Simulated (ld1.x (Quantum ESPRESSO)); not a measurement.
# Er: generating and testing a TM potential, part 2 of 2

Task: generate the file, and judge it by its errors in other configurations, its logarithmic derivatives, its ghosts and its cutoff.

ld1.x (Quantum ESPRESSO) 7.5; PBE, scalar-relativistic. The steps go on from the part before.

## Step 3: Configuration tests

Er.test.in reads:

```
 &input
   title='Er', zed=68., rel=1, dft='PBE', iswitch=2,
   config='[Xe] 4f12 5d0 6s2 6p0'
 /
 &test
   file_pseudo='Er.UPF', nconf=8,
   configts(1)='4f12 5d0 6s2 6p0',
   configts(2)='4f12 5d0 6s1 6p0',
   configts(3)='4f12 5d0 6s0 6p0',
   configts(4)='4f11 5d0 6s0 6p0',
   configts(5)='4f11 5d1 6s1 6p0',
   configts(6)='4f12 5d0 6s1 6p1',
   configts(7)='4f12 5d0.5 6s1.5 6p0',
   configts(8)='4f12 5d0 6s0 6p2'
 /
```

The run is started by

```bash
$ ld1.x < Er.test.in > Er.test.out
```

Er.test.out, the pseudopotential blocks, each with the warnings that came before it:

```text
     ---------------------- Testing the pseudopotential ----------------------

     Er
     scalar relativistic calculation

     atomic number is 68.00   valence charge is 14.00
     dft =PBE   lsd =0 sic =0 latt =0  beta=0.20 tr2=1.0E-14
     mesh =1267 r(mesh) = 100.03222 xmin = -7.00 dx = 0.01250

     n l     nl             e AE (Ry)        e PS (Ry)    De AE-PS (Ry)
     4 3     4F   1(12.00)       -0.23043       -0.23037       -0.00005
     3 2     5D   1( 0.00)       -0.06717       -0.06717       -0.00000
     1 0     6S   1( 2.00)       -0.28155       -0.28155        0.00000
     2 1     6P   1( 0.00)       -0.08328       -0.08328       -0.00000

     eps = 7.7E-15  iter = 10

     Etot =  -26172.745710 Ry,  -13086.372855 Ha, -356098.346315 eV
     Etotps =  -264.943257 Ry,    -132.471628 Ha,   -3604.736647 eV

     Ekin =     456.716717 Ry,     228.358359 Ha,    6213.947499 eV
     Encl =    -626.898533 Ry,    -313.449267 Ha,   -8529.389061 eV
     Ehrt =     175.356690 Ry,      87.678345 Ha,    2385.849309 eV
     Ecxc =    -132.350304 Ry,     -66.175152 Ha,   -1800.717621 eV
     (Ecc =     -88.827116 Ry,     -44.413558 Ha,   -1208.554486 eV)
     Epseu=    -137.767827 Ry,     -68.883913 Ha,   -1874.426773 eV

     ---------------------- End of pseudopotential test ----------------------

     Warning: n=2, l=1 expected 0 nodes, found 2
     ---------------------- Testing the pseudopotential ----------------------

     Er
     scalar relativistic calculation

     atomic number is 68.00   valence charge is 14.00
     dft =PBE   lsd =0 sic =0 latt =0  beta=0.20 tr2=1.0E-14
     mesh =1267 r(mesh) = 100.03222 xmin = -7.00 dx = 0.01250

     n l     nl             e AE (Ry)        e PS (Ry)    De AE-PS (Ry)
     4 3     4F   1(12.00)       -0.71428       -0.71303       -0.00125
     3 2     5D   1( 0.00)       -0.48993       -0.49119        0.00126
     1 0     6S   1( 1.00)       -0.66574       -0.66689        0.00115
     2 1     6P   1( 0.00)       -0.40271       -0.50651        0.10380  !

     eps = 7.4E-15  iter = 10

     Etot =  -26172.276656 Ry,  -13086.138328 Ha, -356091.964506 eV
     Etotps =  -264.473652 Ry,    -132.236826 Ha,   -3598.347343 eV
     dEtot_ae =       0.469054 Ry
     dEtot_ps =       0.469605 Ry,   Delta E=      -0.000551 Ry

     Ekin =     457.079175 Ry,     228.539587 Ha,    6218.878985 eV
     Encl =    -620.339028 Ry,    -310.169514 Ha,   -8440.142443 eV
     Ehrt =     168.914522 Ry,      84.457261 Ha,    2298.199156 eV
     Ecxc =    -132.071913 Ry,     -66.035956 Ha,   -1796.929916 eV
     (Ecc =     -88.827116 Ry,     -44.413558 Ha,   -1208.554486 eV)
     Epseu=    -138.056408 Ry,     -69.028204 Ha,   -1878.353125 eV

     ---------------------- End of pseudopotential test ----------------------

     ---------------------- Testing the pseudopotential ----------------------

     Er
     scalar relativistic calculation

     atomic number is 68.00   valence charge is 14.00
     dft =PBE   lsd =0 sic =0 latt =0  beta=0.20 tr2=1.0E-14
     mesh =1267 r(mesh) = 100.03222 xmin = -7.00 dx = 0.01250

     n l     nl             e AE (Ry)        e PS (Ry)    De AE-PS (Ry)
     4 3     4F   1(12.00)       -1.28158       -1.28611        0.00452
     3 2     5D   1( 0.00)       -0.99065       -0.99972        0.00908  !
     1 0     6S   1( 0.00)       -1.09388       -1.10252        0.00863  !
     2 1     6P   1( 0.00)       -0.75666       -0.75666        0.00000

     eps = 2.5E-16  iter =  9

     Etot =  -26171.398004 Ry,  -13085.699002 Ha, -356080.009848 eV
     Etotps =  -263.591004 Ry,    -131.795502 Ha,   -3586.338317 eV
     dEtot_ae =       1.347706 Ry
     dEtot_ps =       1.352252 Ry,   Delta E=      -0.004547 Ry

     Ekin =     457.660538 Ry,     228.830269 Ha,    6226.788832 eV
     Encl =    -612.610532 Ry,    -306.305266 Ha,   -8334.990901 eV
     Ehrt =     161.777540 Ry,      80.888770 Ha,    2201.095563 eV
     Ecxc =    -131.772929 Ry,     -65.886465 Ha,   -1792.862034 eV
     (Ecc =     -88.827116 Ry,     -44.413558 Ha,   -1208.554486 eV)
     Epseu=    -138.645621 Ry,     -69.322811 Ha,   -1886.369776 eV

     ---------------------- End of pseudopotential test ----------------------

     ---------------------- Testing the pseudopotential ----------------------

     Er
     scalar relativistic calculation

     atomic number is 68.00   valence charge is 14.00
     dft =PBE   lsd =0 sic =0 latt =0  beta=0.20 tr2=1.0E-14
     mesh =1267 r(mesh) = 100.03222 xmin = -7.00 dx = 0.01250

     n l     nl             e AE (Ry)        e PS (Ry)    De AE-PS (Ry)
     4 3     4F   1(11.00)       -2.60479       -2.79581        0.19102  !
     3 2     5D   1( 0.00)       -1.83607       -1.91303        0.07696  !
     1 0     6S   1( 0.00)       -1.74015       -1.77472        0.03457  !
     2 1     6P   1( 0.00)       -1.30360       -1.30360        0.00000

     eps = 7.3E-15  iter =  8

     Etot =  -26169.471292 Ry,  -13084.735646 Ha, -356053.795591 eV
     Etotps =  -261.578566 Ry,    -130.789283 Ha,   -3558.957697 eV
     dEtot_ae =       3.274418 Ry
     dEtot_ps =       3.364691 Ry,   Delta E=      -0.090273 Ry

     Ekin =     446.459122 Ry,     223.229561 Ha,    6074.385801 eV
     Encl =    -585.379859 Ry,    -292.689930 Ha,   -7964.498726 eV
     Ehrt =     144.254229 Ry,      72.127115 Ha,    1962.678774 eV
     Ecxc =    -129.871401 Ry,     -64.935700 Ha,   -1766.990427 eV
     (Ecc =     -88.827116 Ry,     -44.413558 Ha,   -1208.554486 eV)
     Epseu=    -137.040657 Ry,     -68.520328 Ha,   -1864.533119 eV

     ---------------------- End of pseudopotential test ----------------------

     ---------------------- Testing the pseudopotential ----------------------

     Er
     scalar relativistic calculation

     atomic number is 68.00   valence charge is 14.00
     dft =PBE   lsd =0 sic =0 latt =0  beta=0.20 tr2=1.0E-14
     mesh =1267 r(mesh) = 100.03222 xmin = -7.00 dx = 0.01250

     n l     nl             e AE (Ry)        e PS (Ry)    De AE-PS (Ry)
     4 3     4F   1(11.00)       -1.17922       -1.28888        0.10966  !
     3 2     5D   1( 1.00)       -0.59672       -0.61749        0.02076  !
     1 0     6S   1( 1.00)       -0.72023       -0.71709       -0.00314
     2 1     6P   1( 0.00)       -0.43334       -0.43334        0.00000

     eps = 5.2E-15  iter = 12

     Etot =  -26171.876096 Ry,  -13085.938048 Ha, -356086.514613 eV
     Etotps =  -264.036630 Ry,    -132.018315 Ha,   -3592.401357 eV
     dEtot_ae =       0.869614 Ry
     dEtot_ps =       0.906627 Ry,   Delta E=      -0.037013 Ry

     Ekin =     446.336525 Ry,     223.168262 Ha,    6072.717783 eV
     Encl =    -606.216410 Ry,    -303.108205 Ha,   -8247.994442 eV
     Ehrt =     162.078267 Ry,      81.039133 Ha,    2205.187157 eV
     Ecxc =    -130.952631 Ry,     -65.476316 Ha,   -1781.701312 eV
     (Ecc =     -88.827116 Ry,     -44.413558 Ha,   -1208.554486 eV)
     Epseu=    -135.282380 Ry,     -67.641190 Ha,   -1840.610543 eV

     ---------------------- End of pseudopotential test ----------------------

     BEWARE! Errors in PS-KS equations
     Warning: n=4, l=3 expected 0 nodes, found 1
     ---------------------- Testing the pseudopotential ----------------------

     Er
     scalar relativistic calculation

     atomic number is 68.00   valence charge is 14.00
     dft =PBE   lsd =0 sic =0 latt =0  beta=0.20 tr2=1.0E-14
     mesh =1267 r(mesh) = 100.03222 xmin = -7.00 dx = 0.01250

     n l     nl             e AE (Ry)        e PS (Ry)    De AE-PS (Ry)
     4 3     4F   1(12.00)       -0.34123       -0.71303        0.37180  !
     3 2     5D   1( 0.00)       -0.14494       -0.14618        0.00124
     1 0     6S   1( 1.00)       -0.34408       -0.66689        0.32281  !
     2 1     6P   1( 1.00)       -0.13165       -0.13707        0.00542  !

     eps = 8.2E-15  iter = 43

     Etot =  -26172.540366 Ry,  -13086.270183 Ha, -356095.552465 eV
     Etotps =  -264.610724 Ry,    -132.305362 Ha,   -3600.212303 eV
     dEtot_ae =       0.205344 Ry
     dEtot_ps =       0.332533 Ry,   Delta E=      -0.127189 Ry

     Ekin =     456.942104 Ry,     228.471052 Ha,    6217.014042 eV
     Encl =    -620.339028 Ry,    -310.169514 Ha,   -8440.142446 eV
     Ehrt =     168.914522 Ry,      84.457261 Ha,    2298.199153 eV
     Ecxc =    -132.071913 Ry,     -66.035956 Ha,   -1796.929917 eV
     (Ecc =     -88.827116 Ry,     -44.413558 Ha,   -1208.554486 eV)
     Epseu=    -138.056409 Ry,     -69.028205 Ha,   -1878.353135 eV

     ---------------------- End of pseudopotential test ----------------------

     ---------------------- Testing the pseudopotential ----------------------

     Er
     scalar relativistic calculation

     atomic number is 68.00   valence charge is 14.00
     dft =PBE   lsd =0 sic =0 latt =0  beta=0.20 tr2=1.0E-14
     mesh =1267 r(mesh) = 100.03222 xmin = -7.00 dx = 0.01250

     n l     nl             e AE (Ry)        e PS (Ry)    De AE-PS (Ry)
     4 3     4F   1(12.00)       -0.20850       -0.20250       -0.00601  !
     3 2     5D   1( 0.50)       -0.05991       -0.05947       -0.00045
     1 0     6S   1( 1.50)       -0.27684       -0.27725        0.00041
     2 1     6P   1( 0.00)       -0.08448       -0.08448        0.00000

     eps = 9.0E-15  iter = 12

     Etot =  -26172.637897 Ry,  -13086.318949 Ha, -356096.879448 eV
     Etotps =  -264.835121 Ry,    -132.417561 Ha,   -3603.265386 eV
     dEtot_ae =       0.107813 Ry
     dEtot_ps =       0.108136 Ry,   Delta E=      -0.000323 Ry

     Ekin =     456.714959 Ry,     228.357479 Ha,    6213.923574 eV
     Encl =    -627.167909 Ry,    -313.583955 Ha,   -8533.054110 eV
     Ehrt =     175.694180 Ry,      87.847090 Ha,    2390.441094 eV
     Ecxc =    -132.378744 Ry,     -66.189372 Ha,   -1801.104571 eV
     (Ecc =     -88.827116 Ry,     -44.413558 Ha,   -1208.554486 eV)
     Epseu=    -137.697606 Ry,     -68.848803 Ha,   -1873.471373 eV

     ---------------------- End of pseudopotential test ----------------------

     BEWARE! Errors in PS-KS equations
     Warning: n=1, l=0 expected 0 nodes, found 1
     Warning: n=3, l=2 expected 0 nodes, found 1
     ---------------------- Testing the pseudopotential ----------------------

     Er
     scalar relativistic calculation

     atomic number is 68.00   valence charge is 14.00
     dft =PBE   lsd =0 sic =0 latt =0  beta=0.20 tr2=1.0E-14
     mesh =1267 r(mesh) = 100.03222 xmin = -7.00 dx = 0.01250

     n l     nl             e AE (Ry)        e PS (Ry)    De AE-PS (Ry)
     4 3     4F   1(12.00)       -0.44195       -1.28611        0.84416  !
     3 2     5D   1( 0.00)       -0.21525       -0.21525        0.00000
     1 0     6S   1( 0.00)       -0.39589       -0.39589        0.00000
     2 1     6P   1( 2.00)       -0.17079       -0.17079        0.00000

     eps = 5.4E-16  iter = 23

     Etot =  -26172.321736 Ry,  -13086.160868 Ha, -356092.577850 eV
     Etotps =  -263.932590 Ry,    -131.966295 Ha,   -3590.985828 eV
     dEtot_ae =       0.423974 Ry
     dEtot_ps =       1.010667 Ry,   Delta E=      -0.586692 Ry

     Ekin =     457.318952 Ry,     228.659476 Ha,    6222.141317 eV
     Encl =    -612.610532 Ry,    -306.305266 Ha,   -8334.990902 eV
     Ehrt =     161.777540 Ry,      80.888770 Ha,    2201.095564 eV
     Ecxc =    -131.772929 Ry,     -65.886465 Ha,   -1792.862035 eV
     (Ecc =     -88.827116 Ry,     -44.413558 Ha,   -1208.554486 eV)
     Epseu=    -138.645621 Ry,     -69.322811 Ha,   -1886.369773 eV

     ---------------------- End of pseudopotential test ----------------------
```

2 tests gave no usable energy difference (4f12 5d0 6s1 6p1; 4f12 5d0 6s0 6p2).

Energies count from the reference configuration 4f12 5d0 6s2 6p0; the error is all-electron less pseudo. A star marks tests that logged a warning.

| valence configuration | charge | ΔE all-electron (eV) | error AE − PS (meV) |
| --- | --- | --- | --- |
| 4f12 5d0 6s1 6p0 * | +1 | 6.382 | -7.5 |
| 4f12 5d0 6s0 6p0 | +2 | 18.336 | -62 |
| 4f11 5d0 6s0 6p0 | +3 | 44.551 | -1228 |
| 4f11 5d1 6s1 6p0 | +1 | 11.832 | -504 |
| 4f12 5d0.5 6s1.5 6p0 | 0 | 1.467 | -4.4 |

## Step 4: Does it scatter like the atom?

Taken from the files of the generation run. The phase is arctan(r·u′/u) with u = r·R, unwrapped, with energies in Ry. A pole is an energy at which the radial function vanishes at the test radius. The pseudo phase is shifted by a multiple of π to meet the all-electron one at the reference energy. Levels narrower than the energy grid can be missing from the poles. The last column is the largest difference on the grid between −1 and +1 Ry.

| channel | radius (bohr) | reference (Ry) | poles AE | poles PS | window around the reference with phases within 0.05 rad (Ry) | largest difference near zero (rad) |
| --- | --- | --- | --- | --- | --- | --- |
| s | 4.48 | -0.28 | 0.15, 2.87 | 0.14, 2.35 | below 0.8 | 0.057 |
| p | 4.48 | -0.08 | -1.93, 0.74, 3.70 | -0.23, 0.78, 3.64 | -0.2 to 1.7 | 3.136 |
| d | 4.48 | -0.07 | 0.11, 1.95 | 0.11, 1.93, 4.69 | below 2.9 | 0.026 |
| f | 4.48 | -0.23 | -0.23, 1.55, 3.93 | -0.23, 1.55, 3.95 | below 2.6 | 0.001 |

Phases (rad) along the scan:

```
E (Ry)    p AE    p PS    s AE    s PS
 -2.00   1.387   1.400   1.393   1.393
 -1.52  -1.768   1.370   1.356   1.356
 -1.04  -1.822   1.315   1.278   1.278
 -0.56  -1.957   1.176   0.917   0.915
 -0.08  -2.953  -2.953  -1.395  -1.396
  0.40  -4.550  -4.538  -1.674  -1.681
  0.88  -4.752  -4.740  -1.894  -1.952
  1.36  -4.890  -4.869  -3.393  -4.039
  1.84  -5.313  -5.208  -4.484  -4.587
  2.32  -7.416  -7.361  -4.636  -4.706
  2.80  -7.721  -7.720  -4.705  -4.796
  3.28  -7.809  -7.812  -4.757  -4.992
  3.76  -7.860  -7.866  -4.817  -7.266
  4.24  -7.905  -7.916  -4.938  -7.721
  4.72  -7.963  -7.989  -5.771  -7.806
```

## Step 5: Plane-wave convergence, by spherical Bessel functions

This step uses the generator's waves and projectors in a separate script. Basis: spherical Bessel functions vanishing at 20 bohr, q² up to the cutoff; potential fixed at the reference.

All-electron valence levels (Ry): 6s -0.2816, 6p -0.0833, 5d -0.0672, 4f -0.2304. The lowest levels of each channel (Ry) by cutoff; the last column sums, over occupied levels, occupation times the distance from the level at 400 Ry. A positive value at high cutoff is not a bound level.

```
cutoff (Ry)      s #1     s #2     s #3      p #1     p #2     p #3     d #1     f #1  Σ f·Δε (mRy)
          8  -12.8482  -0.2810   0.0011   -2.1864  -0.0832   0.0486  -0.0312   0.0963        3916.5
         25  -26.7308  -0.2816  -0.0331  -11.8660  -0.0832   0.0485  -0.0671   0.0963        3915.3
         50  -31.7283  -3.1723  -0.2816  -17.6098  -0.0832   0.0484  -0.0672   0.0963        3915.2
        100  -32.4168  -4.9455  -0.2816  -19.4243  -0.1813  -0.0832  -0.0672   0.0963        3915.1
        180  -32.4222  -5.0622  -0.2816  -19.4609  -0.2322  -0.0832  -0.0672   0.0962        3914.5
        400  -32.4235  -5.0643  -0.2816  -19.4627  -0.2326  -0.0832  -0.0672  -0.2300           0.0
```

The sum stays within 10 mRy only somewhere over 300 Ry and within 1 mRy only somewhere over 300 Ry. The sum leaves out empty levels, which can need more. Ghost test: ghost states, bound below the all-electron valence or empty levels of the same l: s at -441.1 eV, p at -264.8 eV, s at -68.9 eV, p at -3.2 eV.

## Step 6: Results

What follows sums up all 2 parts.

| quantity | value |
| --- | --- |
| cutoffs for 10 and 1 mRy, occupied levels | over 300 Ry and over 300 Ry |
| bound ghosts | s at -441.14 eV, p at -264.80 eV, s at -68.90 eV, p at -3.17 eV |
| largest test error (AE − PS) | -1228 meV, for 4f11 5d0 6s0 6p0 (2 tests unsolved) |
| largest phase difference near zero energy, channels read | 3.136 rad |

A bound ghost (s, p) makes it unfit for use: electrons can fall into a state that the atom doesn't have. Close by lies the frozen 4s level (-426.0 eV). The worst unpolarised test, 4f11 5d0 6s0 6p0, is off by 1228 meV on 44.6 eV; by total energies transferability rates as poor. Of the tests 2 gave no usable energy difference, which is a warning in itself. The potential is very hard: the looser tolerance needs over 300 Ry. The slowest occupied level is 4f: taken alone it needs over 300 Ry to come within 1 mRy, against 8 Ry for 6s. Near zero energy the largest phase difference among the channels read is 3.14 rad, in the p channel. A step near π is an extra or missing state, not a misfit of shape. The pseudo curves have a pole with no partner nearby in the atom's: p at -0.23 Ry. All of this concerns the isolated atom, not yet a solid.

The run behind this took 2.1 s of wall time on one thread of Arm Neoverse V2. The machine was shared with other jobs.
